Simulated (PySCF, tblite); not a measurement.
# C4H5NOS: vibronic structure

What do calculations give for the vibronic structure of C4H5NOS (`COc1cscn1`)?

Computed with tblite 0.8.0 and PySCF 2.14.0 and routines of our own; the level stands in each step. Atoms count from 0.

## Step 1: The system as given

12 atoms, charge 0, multiplicity 1; geometry from: force field or distance geometry start.

## Step 2: Geometry optimisation with GFN2-xTB

The job: settings as JSON, then the geometry in Å.

```
{"job": {"kind": "relax", "xc": "GFN2-xTB", "basis": "xTB"}, "charge": 0, "multiplicity": 1}
C     -2.150500    -0.164600    -0.029400
O     -1.102000     0.755100    -0.047800
C      0.259600     0.352700     0.000500
C      1.270000     1.284300    -0.021900
S      2.677400     0.443800     0.043700
C      1.997300    -1.039800     0.067300
N      0.675600    -0.895600     0.039100
H     -1.736600    -1.160500    -0.201900
H     -2.858200     0.135900    -0.851700
H     -2.765000    -0.091800     0.916000
H      1.159100     2.334100    -0.049300
H      2.574400    -1.954300     0.109400
```

Run with:

```sh
OMP_NUM_THREADS=1 python excited_run.py task.json out
```

This one command runs all jobs of the session in turn.

What it wrote:

```text
step      E/eV     max force
  0    -579.86788    4.916
  1    -580.32885    1.142
  2    -580.39524    0.667
  3    -580.42850    0.595
  4    -580.45051    0.522
  5    -580.46705    0.293
  6    -580.47363    0.226
  7    -580.47913    0.196
  8    -580.48477    0.248
  9    -580.48907    0.165
 10    -580.49168    0.152
 11    -580.49411    0.142
 12    -580.49733    0.178
 13    -580.50125    0.258
 14    -580.50539    0.257
 15    -580.50947    0.197
 16    -580.51317    0.210
 17    -580.51580    0.138
 18    -580.51716    0.112
 19    -580.51785    0.082
 20    -580.51839    0.087
 21    -580.51885    0.066
 22    -580.51913    0.036
 23    -580.51928    0.033
 24    -580.51939    0.034
 25    -580.51949    0.034
 26    -580.51958    0.025
 27    -580.51966    0.027
 28    -580.51974    0.031
 29    -580.51983    0.030
 30    -580.51991    0.022
 31    -580.51997    0.022
 32    -580.52004    0.028
 33    -580.52017    0.048
 34    -580.52040    0.065
 35    -580.52080    0.068
 36    -580.52142    0.093
 37    -580.52237    0.123
 38    -580.52381    0.133
 39    -580.52596    0.180
 40    -580.52821    0.178
 41    -580.52731    0.276
 42    -580.53036    0.145
 43    -580.53092    0.069
 44    -580.53131    0.066
 45    -580.53231    0.079
 46    -580.53272    0.054
 47    -580.53310    0.056
 48    -580.53329    0.058
 49    -580.53360    0.060
 50    -580.53410    0.083
 51    -580.53474    0.093
 52    -580.53551    0.126
 53    -580.53617    0.101
 54    -580.53741    0.101
 55    -580.54017    0.138
 56    -580.54344    0.149
 57    -580.52691    0.607
 58    -580.54685    0.129
 59    -580.54831    0.113
 60    -580.54936    0.263
 61    -580.55170    0.089
 62    -580.55272    0.085
 63    -580.55573    0.134
 64    -580.55685    0.063
 65    -580.55723    0.051
 66    -580.55776    0.045
 67    -580.55803    0.043
 68    -580.55827    0.034
 69    -580.55841    0.039
 70    -580.55856    0.042
 71    -580.55869    0.032
 72    -580.55877    0.028
 73    -580.55881    0.020
 74    -580.55887    0.021
 75    -580.55893    0.023
 76    -580.55901    0.023
 77    -580.55908    0.030
 78    -580.55915    0.028
 79    -580.55922    0.021
 80    -580.55926    0.013
 81    -580.55928    0.009
```

Relaxation path: (not every step is listed)

```
step  energy from step 0 (eV)  largest force (eV/Å)
   0                   0.0000                4.9163
   1                  -0.4610                1.1424
   2                  -0.5274                0.6669
   3                  -0.5606                0.5953
   4                  -0.5826                0.5225
   5                  -0.5992                0.2933
   6                  -0.6057                0.2264
   7                  -0.6113                0.1962
   8                  -0.6169                0.2477
  14                  -0.6375                0.2570
  20                  -0.6505                0.0871
  26                  -0.6517                0.0251
  32                  -0.6522                0.0283
  38                  -0.6559                0.1327
  44                  -0.6634                0.0657
  50                  -0.6662                0.0830
  56                  -0.6756                0.1491
  62                  -0.6848                0.0847
  68                  -0.6904                0.0341
  74                  -0.6910                0.0209
  76                  -0.6911                0.0229
  77                  -0.6912                0.0297
  78                  -0.6913                0.0283
  79                  -0.6913                0.0210
  80                  -0.6914                0.0130
  81                  -0.6914                0.0093
```

Close pairs (by a distance rule), those that changed most:

```
 bond  before (Å)  after (Å)  change (Å)
S4–C5       1.632      1.727      +0.094
O1–C2       1.421      1.343      -0.077
C3–S4       1.641      1.717      +0.077
C5–N6       1.330      1.285      -0.045
C2–N6       1.316      1.358      +0.041
C0–H8       1.126      1.088      -0.038
C0–H9       1.130      1.093      -0.037
C0–O1       1.395      1.415      +0.021
```

The next job starts from the end point, and lists it.

## Step 3: Harmonic vibrations with GFN2-xTB

The job: settings as JSON, then the geometry in Å.

```
{"job": {"kind": "ir", "xc": "GFN2-xTB", "basis": "xTB"}, "charge": 0, "multiplicity": 1}
C     -2.043141    -0.212652    -0.109328
O     -1.084584     0.825076    -0.195863
C      0.194499     0.440762    -0.053319
C      1.249164     1.312436    -0.107083
S      2.721983     0.458692     0.117563
C      1.806256    -0.997822     0.263053
N      0.533201    -0.857391     0.155809
H     -1.878740    -0.960126    -0.889134
H     -3.010634     0.266446    -0.244465
H     -1.997740    -0.704276     0.865740
H      1.227354     2.369900    -0.260310
H      2.283580    -1.941733     0.431311
```

What it wrote:

```text
mode    cm-1     km/mol
  1      94.6      4.98
  2     142.2      0.78
  3     214.0      4.32
  4     267.8      2.25
  5     430.3      1.56
  6     448.6      0.01
  7     581.2      9.53
  8     641.9     29.20
  9     692.2     11.57
 10     701.4      5.81
 11     759.6      9.63
 12     817.9     17.78
 13     877.0      9.97
 14     955.9     13.57
 15    1038.6     22.88
 16    1107.4     36.02
 17    1126.4      1.74
 18    1146.0     58.14
 19    1178.6     98.06
 20    1353.6    106.99
 21    1395.0      4.29
 22    1449.3      6.69
 23    1460.7     22.66
 24    1475.7     37.43
 25    1552.1    413.21
 26    2957.6     25.01
 27    2972.7     22.21
 28    3031.7     16.61
 29    3168.2      0.74
 30    3197.4      2.95
```

The strongest bands and the atoms that carry them (share of the mass-weighted mode):

```
cm⁻¹  km/mol                                 atoms
 642    29.2             C2 54 %, N6 21 %, C3 11 %
1107    36.0  H11 26 %, H10 26 %, O1 15 %, C3 12 %
1146    58.1             H8 25 %, C0 22 %, O1 17 %
1179    98.1            H11 39 %, O1 13 %, N6 10 %
1354   107.0                      C2 58 %, N6 19 %
1476    37.4                      H9 34 %, H7 33 %
1552   413.2    C2 35 %, N6 24 %, C5 20 %, C3 17 %
2958    25.0                      H9 55 %, H7 37 %
```

## Step 4: Vibronic structure: TDA BHandHLYP/def2-SVP

Settings changed since step 3:

```diff
@@ -1,2 +1,2 @@
-{"job": {"kind": "ir", "xc": "GFN2-xTB", "basis": "xTB"}, "charge": 0, "multiplicity": 1}
+{"job": {"kind": "vib", "xc": "BHandHLYP", "basis": "def2-SVP", "tda": true}, "charge": 0, "multiplicity": 1}
 C     -2.043141    -0.212652    -0.109328
```

With the program's defaults for keys left out, this is: TDA BHandHLYP/def2-SVP vertical-gradient vibronic structure (displaced harmonic oscillators, Condon), gas phase.

What it wrote:

```text
final grid: 49696 points
cycle   1  E = -683.0005512535  dE =  1.544e+00  |g| = 5.348e-01  |ddm| = 3.869e+00
cycle   2  E = -683.0072457706  dE = -6.695e-03  |g| = 5.418e-01  |ddm| = 8.591e-01
cycle   3  E = -683.0629708445  dE = -5.573e-02  |g| = 6.244e-02  |ddm| = 4.637e-01
cycle   4  E = -683.0636859323  dE = -7.151e-04  |g| = 3.146e-02  |ddm| = 8.881e-02
cycle   5  E = -683.0639251555  dE = -2.392e-04  |g| = 7.336e-03  |ddm| = 3.921e-02
cycle   6  E = -683.0639400532  dE = -1.490e-05  |g| = 2.683e-03  |ddm| = 9.712e-03
cycle   7  E = -683.0639417305  dE = -1.677e-06  |g| = 6.114e-04  |ddm| = 3.117e-03
cycle   8  E = -683.0639419612  dE = -2.307e-07  |g| = 3.221e-04  |ddm| = 1.570e-03
cycle   9  E = -683.0639419923  dE = -3.104e-08  |g| = 1.191e-04  |ddm| = 5.062e-04
cycle  10  E = -683.0639419965  dE = -4.213e-09  |g| = 4.640e-05  |ddm| = 1.976e-04
cycle  11  E = -683.0639419972  dE = -7.196e-10  |g| = 1.318e-05  |ddm| = 6.650e-05
converged SCF energy = -683.0639419972

Singlet excitations (eV, f): 5.633 (0.1532)  6.062 (0.0007)  6.275 (0.0000)  7.041 (0.0518)  7.775 (0.0003)  8.093 (0.0001)

State S1  5.6333 eV  f = 0.15317  H->L 0.92
  relaxed dipole 1.946 D, largest gradient of the excitation energy 0.0768 Eh/bohr
  mode    cm-1        S   lambda/meV  Raman
    9    692.2    1.9264     165.3   0.869
   23   1460.7    0.4980      90.2   1.000
   12    817.9    0.5027      51.0   0.316
   20   1353.6    0.2608      43.8   0.450
   21   1395.0    0.2020      34.9   0.370
    7    581.2    0.3272      23.6   0.104
   24   1475.7    0.1090      19.9   0.223
    3    214.0    0.6581      17.5   0.028
   19   1178.6    0.0848      12.4   0.111
   14    955.9    0.0550       6.5   0.047
    5    430.3    0.0611       3.3   0.011
   25   1552.1    0.0132       2.5   0.030
  reorganisation energy 0.4757 eV, total S 4.729, 0-0 5.1577 eV
  absorption maximum 5.604 eV, width 0.568 eV

State S4  7.0414 eV  f = 0.05176  H-1->L 0.79, H->L+2 0.10
  relaxed dipole 0.708 D, largest gradient of the excitation energy 0.0713 Eh/bohr
  mode    cm-1        S   lambda/meV  Raman
   13    877.0    1.0889     118.4   0.851
   23   1460.7    0.4616      83.6   1.000
   20   1353.6    0.2061      34.6   0.383
    5    430.3    0.4146      22.1   0.078
   25   1552.1    0.1127      21.7   0.276
    7    581.2    0.2678      19.3   0.092
   24   1475.7    0.1014      18.6   0.224
   15   1038.6    0.1017      13.1   0.111
   21   1395.0    0.0714      12.4   0.141
   19   1178.6    0.0670       9.8   0.094
   16   1107.4    0.0640       8.8   0.080
  reorganisation energy 0.3676 eV, total S 3.003, 0-0 6.6738 eV
  absorption maximum 6.962 eV, width 0.480 eV

State T1  3.4185 eV  f = 0.00000  H->L 0.90
  relaxed dipole 1.120 D, largest gradient of the excitation energy 0.1278 Eh/bohr
  mode    cm-1        S   lambda/meV  Raman
   20   1353.6    1.4167     237.8   1.000
   23   1460.7    1.0910     197.6   0.897
    9    692.2    1.3396     115.0   0.247
   21   1395.0    0.4530      78.3   0.340
   24   1475.7    0.2299      42.1   0.193
   12    817.9    0.3955      40.1   0.102
   25   1552.1    0.1945      37.4   0.180
    7    581.2    0.3591      25.9   0.047
    3    214.0    0.8925      23.7   0.016
   18   1146.0    0.0646       9.2   0.033
   19   1178.6    0.0503       7.4   0.027
   16   1107.4    0.0358       4.9   0.017
  reorganisation energy 0.8233 eV, total S 6.544, 0-0 2.5952 eV
  absorption maximum 3.391 eV, width 0.832 eV
```

It took 17 s on 1 thread of Arm Neoverse V2, shared host; peak memory 0.62 GiB.

Orbitals, density, ELF and potential are computed afterwards from the orbital file.

Frontier orbitals at BHandHLYP/def2-SVP, with the share of their density that lies nearest to each atom:

```
orbital  energy (eV)                    lies on
   HOMO        -7.27  C3 27 %; O1 18 %; C2 18 %
   LUMO         0.41  C5 29 %; S4 21 %; C3 15 %
```

ELF in a plane through or near 10 of the atoms.

Ten even steps from ' ' (0.00) to '@' (1.00):
```
                                                        
                                                        
                                                        
              --++::                                    
            **@@@@%%..                                  
          ..@@@@@@@@==  ..++++..                        
            **@@@@@@==..++%%%%--                        
              ++**====##**%%@@==  ..----..              
      ..::----**##::**%%==--##....==##++::::..          
    ..==**##++==%%**::==##%%++  ::==..--**%%%%**..      
    --##%%%%--**::++..----**--####%%==++@@@@@@@@**      
    --##%%@@::::==%%==**##--****..++++==@@@@@@@@++      
    ..==**####++**++##--##==::##%%%%++  ::@@@@++        
        ..::..  ::%%@@@@**    ++####==                  
                --@@@@@@@@..  ..----..                  
                ++@@@@@@@@::                            
                ::##@@@@**                              
                                                        
                                                        
                                                        
```
The map spans 11.2 Å across and 9.9 Å up, centred on the molecule. Atoms in the plane (x, y in Å): C0 (2.1, 0.1), O1 (1.1, -0.9), C2 (-0.2, -0.4), C3 (-1.3, -1.3), S4 (-2.7, -0.4), C5 (-1.8, 1.1), N6 (-0.5, 0.9), H8 (3.0, -0.4), H10 (-1.3, -2.3), H11 (-2.2, 2.1).

On the surface of density 0.002 e/bohr³ the electrostatic potential runs from -1.31 V near N6 to 1.21 V near H11.

## Step 5: Vibronic structure: TDA BHandHLYP/6-31+G*

Settings changed since step 4:

```diff
@@ -1,2 +1,2 @@
-{"job": {"kind": "vib", "xc": "BHandHLYP", "basis": "def2-SVP", "tda": true}, "charge": 0, "multiplicity": 1}
+{"job": {"kind": "vib", "xc": "BHandHLYP", "basis": "6-31+G*", "tda": true, "nstates": 2}, "charge": 0, "multiplicity": 1}
 C     -2.043141    -0.212652    -0.109328
```

Method: TDA BHandHLYP/6-31+G* vertical-gradient vibronic structure (displaced harmonic oscillators, Condon), gas phase.

What it wrote:

```text
final grid: 49696 points
cycle   1  E = -683.3292813436  dE =  1.617e+00  |g| = 5.118e-01  |ddm| = 4.379e+00
cycle   2  E = -683.3349561881  dE = -5.675e-03  |g| = 5.290e-01  |ddm| = 1.899e+00
cycle   3  E = -683.3883168674  dE = -5.336e-02  |g| = 6.388e-02  |ddm| = 1.029e+00
cycle   4  E = -683.3890631017  dE = -7.462e-04  |g| = 3.327e-02  |ddm| = 1.311e-01
cycle   5  E = -683.3893347442  dE = -2.716e-04  |g| = 7.148e-03  |ddm| = 5.407e-02
cycle   6  E = -683.3893489742  dE = -1.423e-05  |g| = 2.988e-03  |ddm| = 1.492e-02
cycle   7  E = -683.3893511265  dE = -2.152e-06  |g| = 6.520e-04  |ddm| = 5.895e-03
cycle   8  E = -683.3893513915  dE = -2.651e-07  |g| = 3.265e-04  |ddm| = 2.596e-03
cycle   9  E = -683.3893514266  dE = -3.507e-08  |g| = 1.324e-04  |ddm| = 8.402e-04
cycle  10  E = -683.3893514320  dE = -5.390e-09  |g| = 4.354e-05  |ddm| = 3.118e-04
cycle  11  E = -683.3893514326  dE = -6.530e-10  |g| = 1.426e-05  |ddm| = 9.247e-05
converged SCF energy = -683.3893514326

Singlet excitations (eV, f): 5.470 (0.0053)  5.474 (0.1498)

State S1  5.4699 eV  f = 0.00528  H->L+1 0.65, H->L+2 0.18
  relaxed dipole 4.719 D, largest gradient of the excitation energy 0.0794 Eh/bohr
  mode    cm-1        S   lambda/meV  Raman
    9    692.2    2.7890     239.4   1.000
    7    581.2    1.5760     113.6   0.398
   25   1552.1    0.2167      41.7   0.391
    5    430.3    0.6540      34.9   0.091
   19   1178.6    0.1337      19.5   0.139
   16   1107.4    0.0746      10.2   0.068
   12    817.9    0.0677       6.9   0.034
   23   1460.7    0.0348       6.3   0.056
   21   1395.0    0.0295       5.1   0.043
    3    214.0    0.1815       4.8   0.006
   14    955.9    0.0262       3.1   0.018
   24   1475.7    0.0164       3.0   0.027
  reorganisation energy 0.4973 eV, total S 5.883, 0-0 4.9726 eV
  absorption maximum 5.451 eV, width 0.524 eV

State S2  5.4739 eV  f = 0.14978  H->L 0.91
  relaxed dipole 2.160 D, largest gradient of the excitation energy 0.0707 Eh/bohr
  mode    cm-1        S   lambda/meV  Raman
    9    692.2    1.7974     154.3   0.813
   23   1460.7    0.4968      90.0   1.000
   12    817.9    0.4037      40.9   0.255
   20   1353.6    0.2326      39.0   0.402
   21   1395.0    0.1825      31.6   0.335
   24   1475.7    0.1161      21.3   0.239
    3    214.0    0.7306      19.4   0.032
    7    581.2    0.2671      19.2   0.085
   19   1178.6    0.0810      11.8   0.106
   25   1552.1    0.0323       6.2   0.073
   14    955.9    0.0385       4.6   0.033
    5    430.3    0.0558       3.0   0.010
  reorganisation energy 0.4473 eV, total S 4.493, 0-0 5.0265 eV
  absorption maximum 5.387 eV, width 0.532 eV

State T1  3.3612 eV  f = 0.00000  H->L 0.88
  relaxed dipole 1.167 D, largest gradient of the excitation energy 0.1264 Eh/bohr
  mode    cm-1        S   lambda/meV  Raman
   20   1353.6    1.3785     231.3   1.000
   23   1460.7    1.1115     201.3   0.939
    9    692.2    1.2309     105.6   0.234
   21   1395.0    0.4408      76.2   0.340
   24   1475.7    0.2386      43.7   0.206
   25   1552.1    0.1870      36.0   0.178
   12    817.9    0.3170      32.1   0.084
    7    581.2    0.3533      25.5   0.047
    3    214.0    0.9442      25.1   0.017
   18   1146.0    0.0607       8.6   0.032
   19   1178.6    0.0484       7.1   0.027
   16   1107.4    0.0344       4.7   0.017
  reorganisation energy 0.8010 eV, total S 6.366, 0-0 2.5601 eV
  absorption maximum 3.274 eV, width 0.838 eV
```

Run time: 14 s. Hardware: 1 thread of Arm Neoverse V2, shared host; peak memory 0.69 GiB.

## Step 6: Summary of results

| quantity | value |
| --- | --- |
| strongest single infrared mode (GFN2-xTB) | 1552 cm⁻¹, 413 km/mol |
| zero-point energy (GFN2-xTB) | 53.2 kcal/mol |
| S1: vertical, reorganisation, 0-0, total S (step 4, TDA BHandHLYP/def2-SVP, modes from GFN2-xTB) | 5.63, 0.48, 5.16 eV; 4.7 |
| S4: vertical, reorganisation, 0-0, total S (step 4, TDA BHandHLYP/def2-SVP, modes from GFN2-xTB) | 7.04, 0.37, 6.67 eV; 3.0 |
| T1: vertical, reorganisation, 0-0, total S (step 4, TDA BHandHLYP/def2-SVP, modes from GFN2-xTB) | 3.42, 0.82, 2.60 eV; 6.5 |
| potential on the surface of density 0.002 e/bohr³, 1st and 99th percentile | -1.31 V and 1.21 V |
| S1: vertical, reorganisation, 0-0, total S (step 5, TDA BHandHLYP/6-31+G*, modes from GFN2-xTB) | 5.47, 0.50, 4.97 eV; 5.9 |
| S2: vertical, reorganisation, 0-0, total S (step 5, TDA BHandHLYP/6-31+G*, modes from GFN2-xTB) | 5.47, 0.45, 5.03 eV; 4.5 |
| T1: vertical, reorganisation, 0-0, total S (step 5, TDA BHandHLYP/6-31+G*, modes from GFN2-xTB) | 3.36, 0.80, 2.56 eV; 6.4 |

In words: No mode is imaginary among the 30: a minimum at this level. The strongest single mode, at 1552 cm⁻¹, is spread over several atoms, C2, N6, C5, C3 among them. GFN2-xTB is a fitted tight-binding method: band positions and strengths are rough. Its intensities can rank the bands wrongly. The vibronic model keeps the ground-state modes (from xTB) and shifts them along the gradient alone, so it can miss much of the relaxation that a full optimisation finds. Some states lie very close; unless symmetry makes them partners, their order is unsure.
